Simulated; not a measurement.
# C2H3BO: harmonic frequencies at the relaxed geometry in Python

At which frequencies does C2H3BO vibrate? A script is to give harmonic frequencies at the relaxed geometry; the system is C2H3BO.

Program: an electronic-structure code through its Python package. Level of theory: r2SCAN/def2-SVP. These are calculated values, not measurements.

**1. Starting point**

Bond lengths: O1–C2 1.327 Å, C2–C3 1.374 Å, C2–B4 1.562 Å, C3–B4 1.509 Å, O1–H5 1.068 Å, C3–H6 1.097 Å, B4–H7 1.144 Å. Angles: O1–C2–C3 148.1°, O1–C2–B4 150.4°, C3–C2–B4 61.5°, C2–O1–H5 121.2°, C2–C3–B4 65.4°, C2–C3–H6 150.9°, B4–C3–H6 143.6°, C2–B4–C3 53.1°, C2–B4–H7 149.7°, C3–B4–H7 157.0°.

Input file c2h3bo.xyz:

```xyz
7

O    -1.71870    0.29470   -0.06020
C    -0.42580    0.03320    0.08750
C     0.58430   -0.44690    0.88640
B     1.02710    0.00290   -0.48470
H    -2.09870    0.71190   -0.96680
H     0.94370   -0.83680    1.84710
H     1.74930    0.17300   -1.35500
```

**2. The script**

freq_c2h3bo.py reads:

```python
'''Vibrations of C2H3BO.'''

import argparse

import dft as az
from ase import Atoms
from ase.thermochemistry import IdealGasThermo
import numpy as np

parser = argparse.ArgumentParser(description='Vibrations of C2H3BO.')
parser.add_argument('--basis-set', default='def2-SVP', help='basis')
parser.add_argument('--functional', default='r2scan', help='exchange-correlation functional')
args = parser.parse_args()

molecule = az.Crystal.molecule_from_extxyz('c2h3bo.xyz')

base = (
    molecule.calculation()
    .basis(gaussian=args.basis_set)
    .functional(args.functional)
)
symbols = [site.symbol for site in molecule.cartesian_sites]
start = np.array([site.position_ang for site in molecule.cartesian_sites], dtype=float)
r = base.relax(force_tolerance=0.003, max_steps=100).run().report
end = np.array(r['positions_ang'])

print('bond        before    after (A)')
for i, j in [(0, 1), (0, 4), (1, 2), (1, 3), (2, 3), (2, 5), (3, 6)]:
    d0, d1 = (np.linalg.norm(xyz[i] - xyz[j]) for xyz in (start, end))
    print(f'{symbols[i]}{i}-{symbols[j]}{j}'.ljust(10), f'{d0:8.4f} {d1:8.4f}')
for i, j, k in [(1, 0, 4), (0, 1, 2), (0, 1, 3), (2, 1, 3), (1, 2, 3), (1, 2, 5), (3, 2, 5), (1, 3, 2)]:
    u, v = end[i] - end[j], end[k] - end[j]
    print(f'angle {symbols[i]}{i}-{symbols[j]}{j}-{symbols[k]}{k}: {np.degrees(np.arccos(np.clip(u @ v / np.linalg.norm(u) / np.linalg.norm(v), -1, 1))):.2f} deg')

# same settings at the minimum
minimum = az.Crystal.molecule()
for symbol, xyz in zip(symbols, end):
    minimum = minimum.atom(symbol, xyz.tolist())
vibrating = minimum.calculation()
vibrating = vibrating.basis(gaussian=args.basis_set)
vibrating = vibrating.functional(args.functional)
vibrating = vibrating.phonons(temperatures=(100, 500, 100))
vib = vibrating.run().report['vibrations']
sums = vib['harmonic_sums']
modes = [m['omega_inv_cm'] for m in sums['modes_at_gamma'] if m['rigid_motion'] == 'no']
print('frequencies (1/cm):', ' '.join(f'{w:.0f}' for w in modes))
print('imaginary modes:', sum(w < 0 for w in modes), ' zero-point energy:', round(sums['zero_point_energy_ev'], 4), 'eV')
# rigid rotor and ideal gas, symmetry number taken as one
gas = IdealGasThermo(vib_energies=[w / 8065.544 for w in modes if w > 0], geometry='linear' if len(modes) == 3 * len(symbols) - 5 else 'nonlinear',
                     atoms=Atoms(symbols, positions=end), symmetrynumber=1, spin=0.0)
print(f'H(298 K) - E = {gas.get_enthalpy(298.15, verbose=False):.4f} eV')
print(f'S(298 K, 1 bar) = {96485.33 * gas.get_entropy(298.15, 1e5, verbose=False):.1f} J/(mol K) with symmetry number 1')
```

**3. Running it**

On the command line:

```console
> python freq_c2h3bo.py
```

Output:

```text
bond        before    after (A)
O0-C1        1.3273   1.3286
O0-H4        1.0679   0.9689
C1-C2        1.3744   1.3575
C1-B3        1.5618   1.4832
C2-B3        1.5094   1.4802
C2-H5        1.0973   1.0924
B3-H6        1.1436   1.1953
angle C1-O0-H4: 108.23 deg
angle O0-C1-C2: 137.96 deg
angle O0-C1-B3: 159.42 deg
angle C2-C1-B3: 62.62 deg
angle C1-C2-B3: 62.85 deg
angle C1-C2-H5: 141.08 deg
angle B3-C2-H5: 156.07 deg
angle C1-B3-C2: 54.53 deg
frequencies (1/cm): 420 426 574 745 794 870 908 962 1191 1243 1387 1732 2718 3220 3788
imaginary modes: 0  zero-point energy: 1.3005 eV
H(298 K) - E = 1.4339 eV
S(298 K, 1 bar) = 269.1 J/(mol K) with symmetry number 1
```

Run time: 63 s. Hardware: 1 thread of Intel Xeon Platinum 8375C at 2.90GHz (Ice Lake), shared host; peak memory 0.26 GiB.

Lines on the test bed's own set-up are left out of the output.

A comment line of the script is reworded here; the code is as run.

**4. What each run gave**

The 2 runs, in the order started:

| run | kind of run | energy from run 1 (eV) | SCF cycles in all | CPU time (s) |
| --- | --- | --- | --- | --- |
| 1 | relaxation | 0.0000 | 80 | 17 |
| 2 | phonons | 0.0000 | 280 | 45 |

**5. Path of the relaxation of run 1**

The steps of the relaxation:

```
step  E - E(step 1) (eV)  largest force component (eV/Å)
   1              0.0000                          3.3573
   2             -0.5417                          1.4130
   3             -0.6590                          0.6691
   4             -0.6511                          1.0141
   5             -0.6693                          0.0670
   6             -0.6701                          0.0584
   7             -0.6701                          0.0089
   8             -0.6701                          0.0006
```

Step 1 is the start. Step 4 was tried and not accepted.

Before: Bond lengths: O1–C2 1.327 Å, C2–C3 1.374 Å, C2–B4 1.562 Å, C3–B4 1.509 Å, O1–H5 1.068 Å, C3–H6 1.097 Å, B4–H7 1.144 Å. Angles: O1–C2–C3 148.1°, O1–C2–B4 150.4°, C3–C2–B4 61.5°, C2–O1–H5 121.2°, C2–C3–B4 65.4°, C2–C3–H6 150.9°, B4–C3–H6 143.6°, C2–B4–C3 53.1°, C2–B4–H7 149.7°, C3–B4–H7 157.0°.

After: Bond lengths: O1–C2 1.329 Å, C2–C3 1.357 Å, C2–B4 1.483 Å, C3–B4 1.480 Å, O1–H5 0.969 Å, C3–H6 1.092 Å, B4–H7 1.195 Å. Angles: O1–C2–C3 138.0°, O1–C2–B4 159.4°, C3–C2–B4 62.6°, C2–O1–H5 108.2°, C2–C3–B4 62.8°, C2–C3–H6 141.1°, B4–C3–H6 156.1°, C2–B4–C3 54.5°, C2–B4–H7 153.9°, C3–B4–H7 151.6°.

**6. Vibrations**

Frequencies (cm⁻¹; negative: imaginary): 420, 426, 574, 745, 794, 870, 908, 962, 1191, 1243, 1387, 1732, 2718, 3220, 3788.

**7. What came out**

| quantity | value |
| --- | --- |
| runs compared | 2 |
| moves of the relaxation of run 1 | 6 |
| energy gained in run 1 | 0.670 eV |
| last largest force component of run 1 | 0.0006 eV/Å |
| highest frequency | 3788 cm⁻¹ |
| imaginary modes | 0 |
| zero-point energy | 1.301 eV |

What this shows: Run 1: After 6 moves the largest shift is 0.219 Å, of atom 6 (H). All frequencies are real, so the geometry is a minimum. The values are harmonic; measured fundamentals also hold anharmonic shifts, mostly downward for stretches. The frequencies are harmonic and unscaled, in a modest basis. The result belongs to the one conformer reached from this start, and soft torsions count as harmonic oscillators. The entropy takes a symmetry number of 1; a symmetric molecule's is lower by R ln(sigma).
